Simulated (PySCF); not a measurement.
**[IrN2]+: singlet, from a end-on start**

Where does singlet [IrN2]+ go from a end-on start, is the end point a minimum, and what are its modes, charges and moments?

The runs use PySCF 2.14.0; PBE0, basis Ir def2-TZVP with ECP60, N def2-TZVP, scalar-relativistic core potentials, no spin–orbit coupling, density fitting.

## (1) The system as given

3 atoms, charge 1, spin multiplicity 1.

Bond lengths: Ir1–N2 1.988 Å, N2–N3 1.204 Å. Angles: Ir1–N2–N3 119.9°.

```xyz
3
charge 1 multiplicity 1
Ir    0.0000    0.0000    0.0000
N     0.0000    0.0000    1.9879
N     1.0440    0.0000    2.5879
```

## (2) The SCF at the typed geometry

The steps below are one call of a driver around PySCF. For each, scf.py gives the equivalent set-up of the SCF; relaxations use the driver's own optimiser. After this first run the driver tries any further starts and a stability analysis.

scf.py

```python
from pyscf import gto, scf, dft
mol = gto.M(atom='''
Ir     0.000000     0.000000     0.000000
N      0.000000     0.000000     1.987900
N      1.044000     0.000000     2.587900''',
    basis={'Ir': 'def2-TZVP', 'N': 'def2-TZVP'},
    ecp={'Ir': 'def2-TZVP'},
    charge=1, spin=0)
mf = dft.RKS(mol, xc='PBE0')
mf.grids.atom_grid = (50, 194)
aux = {'Ir': 'def2-universal-JKFIT', 'N': 'def2-universal-JKFIT'}
mf = mf.density_fit(auxbasis=aux)
mf.conv_tol = 1e-08
mf.diis_space = 10
mf.max_cycle = 60
mf.init_guess = 'minao'
mf.verbose = 4
mf.kernel()
```

The run is started by

```console
> OMP_NUM_THREADS=2 python axn.py task.json out
```

Further steps of the session: Relaxing the singlet from the end-on start; Frequencies; A spin-polarised start; Is it a minimum? Harmonic modes.

What does the calculation give? Wanted: minimum; geometry; wavenumbers; dipole moment; highest occupied, lowest empty level; polar-tensor charge of Ir1; zero-point energy; ⟨S²⟩.

The runs gave:

```
                                          quantity                                     value
                                           minimum             broken-symmetry (Ms = 0), C∞v
                                          geometry  Ir–N 1.887 Å, N–N 1.097 Å; Ir–N–N 180.0°
                                wavenumbers (cm⁻¹)                       348, 349, 465, 2401
                    dipole moment (centre of mass)                                    0.43 D
highest occupied, lowest empty level (either spin)                         -14.38, -10.34 eV
                        polar-tensor charge of Ir1                                   +0.70 e
                                 zero-point energy                               21.3 kJ/mol
                               entropy at 298.15 K                           260.2 J/(mol K)
                                              ⟨S²⟩                                     0.981
```

In words: From Cs at the start the molecule goes to a C∞v minimum. The determinant is spin-contaminated (⟨S²⟩ = 0.98 against 0.00), so it is no pure spin state. In the infrared the band at 2401 cm⁻¹ leads. Other starts or spin states, not run here, may lie lower. The determinant is spin-contaminated (⟨S²⟩ = 0.98, pure value 0.00). The SCF density has lower symmetry than the nuclear frame. Spin–orbit coupling, left out here, can matter for elements this heavy.

Time and hardware: 5 of the runs behind this (PySCF; inputs of 3 atoms) took 10 to 63 s of wall time each (median 28 s), on 2 threads of AMD EPYC 7R43 (Zen 3). The hosts were shared, so the times are rough.
